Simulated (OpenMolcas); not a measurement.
# SiHCl2O2 (SMILES [O][Si](O)(Cl)Cl), step by step, part 2 of 3

OpenMolcas 26.06.

### 4 The vertical excitations at PC-NEVPT2(3,3)/ANO-R1 (sfX2C, RICD fitting, pt2 variant QD-PC-NEVPT2, 6 states averaged) (run 8)

The input, step8.input:

```
&gateway
  coord
  6
  bohr
  O     -2.31699320     0.34185146     2.28959217
  Si    -0.51192681     0.07785672    -0.23375912
  O      1.98780291    -1.61722762     0.21712953
  Cl    -2.30244231    -1.49137186    -3.20497551
  Cl     0.21051549     3.80212896    -0.82051908
  H      3.01241242    -1.23436910     1.66522666
  basis=ANO-R1
  group=NoSym
  ricd

&seward

&rasscf
  fileorb=$CurrDir/step2.RasOrb
  spin=2
  nactel=3 0 0
  inactive=31
  ras2=3
  ciroot=6 6 1
  orblisting=Nothing

&caspt2
  pc-nevpt2
  multistate=all
```

Launch:

```bash
$ export MOLCAS_MEM=1860
$ pymolcas step8.input > step8.log
```

Log:

```text
--- Start Module: gateway ---

                                              &GATEWAY

                       available to each process: 1.9 GB of memory, 1 thread

++    Symmetry information:
      ---------------------

                    Character Table for C1

                             E
                    a        1  x, y, xy, Rz, z, xz, Ry, yz, Rx, I
--

++    Basis set information:
      ----------------------

      Basis set label: O.ANO-R...3S2P1D.

      Electronic valence basis set:
      ------------------
      Associated Effective Charge   8.000000 au
      Associated Actual Charge      8.000000 au
      Nuclear Model: Finite nucleus - Gaussian distribution
        Gaussian exponent, Xi/bohr**(-2):  5.86314E+08

      Shell  nPrim  nBasis  Cartesian Spherical Contaminant
         s      13       3        X
         p       8       2        X
         d       4       1                 X

      Basis set label: SI.ANO-R...4S3P1D.

      Electronic valence basis set:
      ------------------
      Associated Effective Charge  14.000000 au
      Associated Actual Charge     14.000000 au
      Nuclear Model: Finite nucleus - Gaussian distribution
        Gaussian exponent, Xi/bohr**(-2):  4.34677E+08

      Shell  nPrim  nBasis  Cartesian Spherical Contaminant
         s      16       4        X
         p      11       3        X
         d       7       1                 X

      Basis set label: O.ANO-R...3S2P1D.

      Electronic valence basis set:
      ------------------
      Associated Effective Charge   8.000000 au
      Associated Actual Charge      8.000000 au
      Nuclear Model: Finite nucleus - Gaussian distribution
        Gaussian exponent, Xi/bohr**(-2):  5.86314E+08

      Shell  nPrim  nBasis  Cartesian Spherical Contaminant
         s      13       3        X
         p       8       2        X
         d       4       1                 X

      Basis set label: CL.ANO-R...4S3P1D.

      Electronic valence basis set:
      ------------------
      Associated Effective Charge  17.000000 au
      Associated Actual Charge     17.000000 au
      Nuclear Model: Finite nucleus - Gaussian distribution
        Gaussian exponent, Xi/bohr**(-2):  3.84638E+08

      Shell  nPrim  nBasis  Cartesian Spherical Contaminant
         s      17       4        X
         p      11       3        X
         d       7       1                 X

      Basis set label: H.ANO-R...2S1P.

      Electronic valence basis set:
      ------------------
      Associated Effective Charge   1.000000 au
      Associated Actual Charge      1.000000 au
      Nuclear Model: Finite nucleus - Gaussian distribution
        Gaussian exponent, Xi/bohr**(-2):  2.12482E+09

      Shell  nPrim  nBasis  Cartesian Spherical Contaminant
         s       7       2        X
         p       4       1        X
--

++    Molecular structure info:
      -------------------------

                    ************************************************
                    **** Cartesian Coordinates / bohr, angstrom ****
                    ************************************************

     Center  Label                x              y              z                     x              y              z
        1      O1              -2.316993       0.341851       2.289592             -1.226100       0.180900       1.211600
        2      SI2             -0.511927       0.077857      -0.233759             -0.270900       0.041200      -0.123700
        3      O3               1.987803      -1.617228       0.217130              1.051900      -0.855800       0.114900
        4      CL4             -2.302442      -1.491372      -3.204976             -1.218400      -0.789200      -1.696000
        5      CL5              0.210515       3.802129      -0.820519              0.111400       2.012000      -0.434200
        6      H6               3.012412      -1.234369       1.665227              1.594100      -0.653200       0.881200

                    ***************************************
                    *    InterNuclear Distances / bohr    *
                    ***************************************

               1 O1            2 SI2           3 O3            4 CL4           5 CL5           6 H6
    1 O1       0.000000
    2 SI2      3.113721        0.000000
    3 O3       5.163755        3.053729        0.000000
    4 CL4      5.792339        3.807434        5.489339        0.000000
    5 CL5      5.294772        3.838804        5.796973        6.326274        0.000000
    6 H6       5.592573        4.212962        1.814770        7.213363        6.276613        0.000000

                    *******************************************
                    *    InterNuclear Distances / angstrom    *
                    *******************************************

               1 O1            2 SI2           3 O3            4 CL4           5 CL5           6 H6
    1 O1       0.000000
    2 SI2      1.647710        0.000000
    3 O3       2.732541        1.615964        0.000000
    4 CL4      3.065174        2.014807        2.904833        0.000000
    5 CL5      2.801873        2.031407        3.067626        3.347720        0.000000
    6 H6       2.959462        2.229404        0.960335        3.817147        3.321441        0.000000
--

            Nuclear Potential Energy            366.85849419 au

--- Stop Module: gateway /rc=_RC_ALL_IS_WELL_ ---
--- Module gateway spent 1 second ---

--- Start Module: seward ---

                                              &SEWARD

                       available to each process: 1.9 GB of memory, 1 thread

[... 88 lines left out ...]
      weights                                0.167 0.167 0.167 0.167 0.167 0.167
[... 37 lines left out ...]
      Convergence after  4 iterations
[... 10 lines left out ...]
      printout of CI-coefficients larger than  0.05 for root  1
[... 1 line left out ...]
      conf/sym  111     Coeff  Weight
[... 4 lines left out ...]
      energy=   -1361.969325
[... 5 lines left out ...]
      printout of CI-coefficients larger than  0.05 for root  3
[... 1 line left out ...]
      conf/sym  111     Coeff  Weight
[... 4 lines left out ...]
      energy=   -1361.589876
[... 5 lines left out ...]
      printout of CI-coefficients larger than  0.05 for root  5
[... 1 line left out ...]
      conf/sym  111     Coeff  Weight
[... 5 lines left out ...]
      energy=   -1361.515844
[... 4 lines left out ...]
      Natural orbitals and occupation numbers for root  1
[... 5 lines left out ...]
      Natural orbitals and occupation numbers for root  3
[... 5 lines left out ...]
      Natural orbitals and occupation numbers for root  5
[... 6 lines left out ...]
      *                                                    Final results                                                     *
[... 6 lines left out ...]
      RASSCF energy for state  6                  -1361.51584365
[... 12 lines left out ...]
::    RASSCF root number  1 Total energy:  -1361.97448193
[... 1 line left out ...]
::    RASSCF root number  3 Total energy:  -1361.63986365
[... 1 line left out ...]
::    RASSCF root number  5 Total energy:  -1361.58933202
[... 1 line left out ...]
      Von Neumann Entropy (Root   1) =  0.50157
[... 105 lines left out ...]
      Von Neumann Entropy (Root   2) =  0.50229
[... 106 lines left out ...]
      Von Neumann Entropy (Root   3) =  1.49668
[... 106 lines left out ...]
      Von Neumann Entropy (Root   4) =  1.46141
[... 105 lines left out ...]
      Von Neumann Entropy (Root   5) =  1.49940
[... 105 lines left out ...]
      Von Neumann Entropy (Root   6) =  1.46115
[... 107 lines left out ...]
      Natural orbitals for root   1 are written to the RASORB.1 file
[... 1 line left out ...]
      Natural orbitals for root   3 are written to the RASORB.3 file
[... 1 line left out ...]
      Natural orbitals for root   5 are written to the RASORB.5 file
[... 1 line left out ...]
      Spin density orbitals for root   1 are written to the SPDORB.1 file
[... 1 line left out ...]
      Spin density orbitals for root   3 are written to the SPDORB.3 file
[... 1 line left out ...]
      Spin density orbitals for root   5 are written to the SPDORB.5 file
[... 59 lines left out ...]
      Imaginary shift                            0.00
[... 33 lines left out ...]
  FINAL PC-NEVPT2 RESULT:
[... 4 lines left out ...]
      Total energy:           -1362.7628185778
[... 8 lines left out ...]
  FINAL SC-NEVPT2 RESULT:
[... 4 lines left out ...]
      Total energy:           -1362.7624588484
[... 29 lines left out ...]
 Compute H0 matrices for state    2
[... 17 lines left out ...]
      Reference energy:       -1361.9693246860
[... 4 lines left out ...]
      Reference weight:           0.77966
[... 8 lines left out ...]
      Reference energy:       -1361.9693246860
[... 4 lines left out ...]
      Reference weight:           0.78038
[... 43 lines left out ...]
  FINAL PC-NEVPT2 RESULT:
[... 4 lines left out ...]
      Total energy:           -1362.3955581140
[... 8 lines left out ...]
  FINAL SC-NEVPT2 RESULT:
[... 4 lines left out ...]
      Total energy:           -1362.3934274372
[... 29 lines left out ...]
 Compute H0 matrices for state    4
[... 17 lines left out ...]
      Reference energy:       -1361.5898759421
[... 4 lines left out ...]
      Reference weight:           0.78373
[... 8 lines left out ...]
      Reference energy:       -1361.5898759421
[... 4 lines left out ...]
      Reference weight:           0.78798
[... 43 lines left out ...]
  FINAL PC-NEVPT2 RESULT:
[... 4 lines left out ...]
      Total energy:           -1362.3417341729
[... 8 lines left out ...]
  FINAL SC-NEVPT2 RESULT:
[... 4 lines left out ...]
      Total energy:           -1362.3397868338
[... 29 lines left out ...]
 Compute H0 matrices for state    6
[... 17 lines left out ...]
      Reference energy:       -1361.5158436521
[... 4 lines left out ...]
      Reference weight:           0.77184
[... 8 lines left out ...]
      Reference energy:       -1361.5158436521
[... 4 lines left out ...]
      Reference weight:           0.77959
[... 17 lines left out ...]
   (Skipping property calculation,
    use PROP keyword to activate)
--

  Total PC-NEVPT2 energies:
::    PC-NEVPT2 Root  1     Total energy:  -1362.76281858
::    PC-NEVPT2 Root  2     Total energy:  -1362.75042453
::    PC-NEVPT2 Root  3     Total energy:  -1362.39555811
::    PC-NEVPT2 Root  4     Total energy:  -1362.34289957
::    PC-NEVPT2 Root  5     Total energy:  -1362.34173417
::    PC-NEVPT2 Root  6     Total energy:  -1362.27434856

++ Multi-State NEVPT2 section:
********************************************************************************
  MULTI-STATE NEVPT2 SECTION
--------------------------------------------------------------------------------

  Output diagonal energies have been shifted. Add    1362.0000000000000

  Effective Hamiltonian matrix (Symmetric):

                1               2               3               4               5
   1     -2724.76281858
   2         0.00126793  -2724.75042453
   3        -0.00076388      0.00676014  -2724.39555811
   4         0.00440284     -0.00218164      0.00018423  -2724.34289957
   5        -0.00225107     -0.00371937      0.00058623      0.00009745  -2724.34173417
   6         0.00396329      0.00064497     -0.00004862     -0.00390582      0.00120117

                6
   6     -2724.27434856

       Total QD-PC-NEVPT2 energies:
::    QD-PC-NEVPT2 Root  1     Total energy:  -1362.76304281
::    QD-PC-NEVPT2 Root  2     Total energy:  -1362.75046822
::    QD-PC-NEVPT2 Root  3     Total energy:  -1362.39543327
::    QD-PC-NEVPT2 Root  4     Total energy:  -1362.34307789
::    QD-PC-NEVPT2 Root  5     Total energy:  -1362.34168428
::    QD-PC-NEVPT2 Root  6     Total energy:  -1362.27407705

       Eigenvectors:
            0.99464742      0.10229735     -0.00197922      0.01155318     -0.00423178
           -0.10225022      0.99451924      0.01914898     -0.00409841     -0.00952295
            0.00394590     -0.01874131      0.99976468      0.00143354      0.01007951
           -0.01103165      0.00420357     -0.00249877      0.99147537      0.11693197
            0.00443172      0.00964558     -0.00967490     -0.11614421      0.99297770
           -0.00803026     -0.00219052      0.00037962      0.05774763     -0.01058307

            0.00751338
            0.00148866
           -0.00036566
           -0.05619517
            0.01730665
            0.99824034

--

  Effective Hamiltonian matrix (Symmetric):

                1               2               3               4               5
   1     -2724.76245885
   2         0.00122579  -2724.74998798
   3        -0.00083489      0.00370906  -2724.39342744
   4         0.00233302     -0.00138286      0.00009963  -2724.34091613
   5        -0.00140014     -0.00220215      0.00036650      0.00008603  -2724.33978683
   6         0.00196821      0.00051320     -0.00000612     -0.00320780      0.00090735

                6
   6     -2724.27171659

       Total QD-SC-NEVPT2 energies:
::    QD-SC-NEVPT2 Root  1     Total energy:  -1362.76260723
::    QD-SC-NEVPT2 Root  2     Total energy:  -1362.74992270
::    QD-SC-NEVPT2 Root  3     Total energy:  -1362.39338939
::    QD-SC-NEVPT2 Root  4     Total energy:  -1362.34105872
::    QD-SC-NEVPT2 Root  5     Total energy:  -1362.33976703
::    QD-SC-NEVPT2 Root  6     Total energy:  -1362.27154874

       Eigenvectors:
            0.99519029      0.09763647     -0.00221206      0.00604268     -0.00281417
           -0.09761289      0.99514931      0.01043865     -0.00274151     -0.00563610
            0.00323003     -0.01013177      0.99992103      0.00090074      0.00663577
           -0.00585726      0.00279751     -0.00151148      0.99392847      0.09969584
            0.00279393      0.00568830     -0.00646423     -0.09919906      0.99494008
           -0.00393153     -0.00146198      0.00005042      0.04712646     -0.00844195

            0.00375128
            0.00115354
           -0.00003900
           -0.04607080
            0.01310890
            0.99884445

--

  THE ORIGINAL CI ARRAYS ARE NOW MIXED AS LINEAR
  COMBINATIONS, GIVEN BY THE EIGENVECTORS.
  A NEW JOBIPH FILE NAMED 'JOBMIX' IS PREPARED.
********************************************************************************

++ Mixed CI coefficients:
  The CI coefficients for the MIXED state nr.   1
--------------------------------------------------------------------------------
 CI COEFFICIENTS LARGER THAN  5.00E-02
  Occupation of active orbitals, and spin coupling
  of open shells. (u,d: Spin up or down).
  SGUGA info is (Midvert:IsyUp:UpperWalk/LowerWalk)
        Conf  SGUGA info        Occupation    Coefficient         Weight
           1  ( 1:1:   1/   1)   2u0             0.997309       0.994625
           2  ( 1:1:   1/   2)   u20            -0.071490       0.005111

  The CI coefficients for the MIXED state nr.   2
--------------------------------------------------------------------------------
 CI COEFFICIENTS LARGER THAN  5.00E-02
  Occupation of active orbitals, and spin coupling
  of open shells. (u,d: Spin up or down).
  SGUGA info is (Midvert:IsyUp:UpperWalk/LowerWalk)
        Conf  SGUGA info        Occupation    Coefficient         Weight
           1  ( 1:1:   1/   1)   2u0            -0.071418       0.005101
           2  ( 1:1:   1/   2)   u20            -0.996690       0.993390

  The CI coefficients for the MIXED state nr.   3
--------------------------------------------------------------------------------
 CI COEFFICIENTS LARGER THAN  5.00E-02
  Occupation of active orbitals, and spin coupling
  of open shells. (u,d: Spin up or down).
  SGUGA info is (Midvert:IsyUp:UpperWalk/LowerWalk)
        Conf  SGUGA info        Occupation    Coefficient         Weight
           6  ( 3:1:   1/   1)   uud            -0.999383       0.998767

  The CI coefficients for the MIXED state nr.   4
--------------------------------------------------------------------------------
 CI COEFFICIENTS LARGER THAN  5.00E-02
  Occupation of active orbitals, and spin coupling
  of open shells. (u,d: Spin up or down).
  SGUGA info is (Midvert:IsyUp:UpperWalk/LowerWalk)
        Conf  SGUGA info        Occupation    Coefficient         Weight
           3  ( 2:1:   1/   1)   20u             0.818515       0.669966
           5  ( 2:1:   1/   3)   02u            -0.573409       0.328798

  The CI coefficients for the MIXED state nr.   5
--------------------------------------------------------------------------------
 CI COEFFICIENTS LARGER THAN  5.00E-02
  Occupation of active orbitals, and spin coupling
  of open shells. (u,d: Spin up or down).
  SGUGA info is (Midvert:IsyUp:UpperWalk/LowerWalk)
        Conf  SGUGA info        Occupation    Coefficient         Weight
           4  ( 2:1:   1/   2)   udu             0.999257       0.998515

  The CI coefficients for the MIXED state nr.   6
--------------------------------------------------------------------------------
 CI COEFFICIENTS LARGER THAN  5.00E-02
  Occupation of active orbitals, and spin coupling
  of open shells. (u,d: Spin up or down).
  SGUGA info is (Midvert:IsyUp:UpperWalk/LowerWalk)
        Conf  SGUGA info        Occupation    Coefficient         Weight
           3  ( 2:1:   1/   1)   20u             0.574040       0.329522
           5  ( 2:1:   1/   3)   02u             0.818681       0.670239

--

--- Stop Module: caspt2 /rc=_RC_ALL_IS_WELL_ ---
--- Module caspt2 spent 2 seconds ---

.##################.
.# Happy landing! #.
.##################.

    Timing: Wall=9.76 User=8.88 System=0.86
```

It took 10 s on 1 thread of Intel Xeon 6975P-C (Granite Rapids), shared host.

The roots found:

```
excited state  energy (eV)
            1        0.342
            2       10.003
            3       11.428
            4       11.466
            5       13.305
```

Run 9 isn't shown in full; the table further down has it.

[end of part 2 of 3]
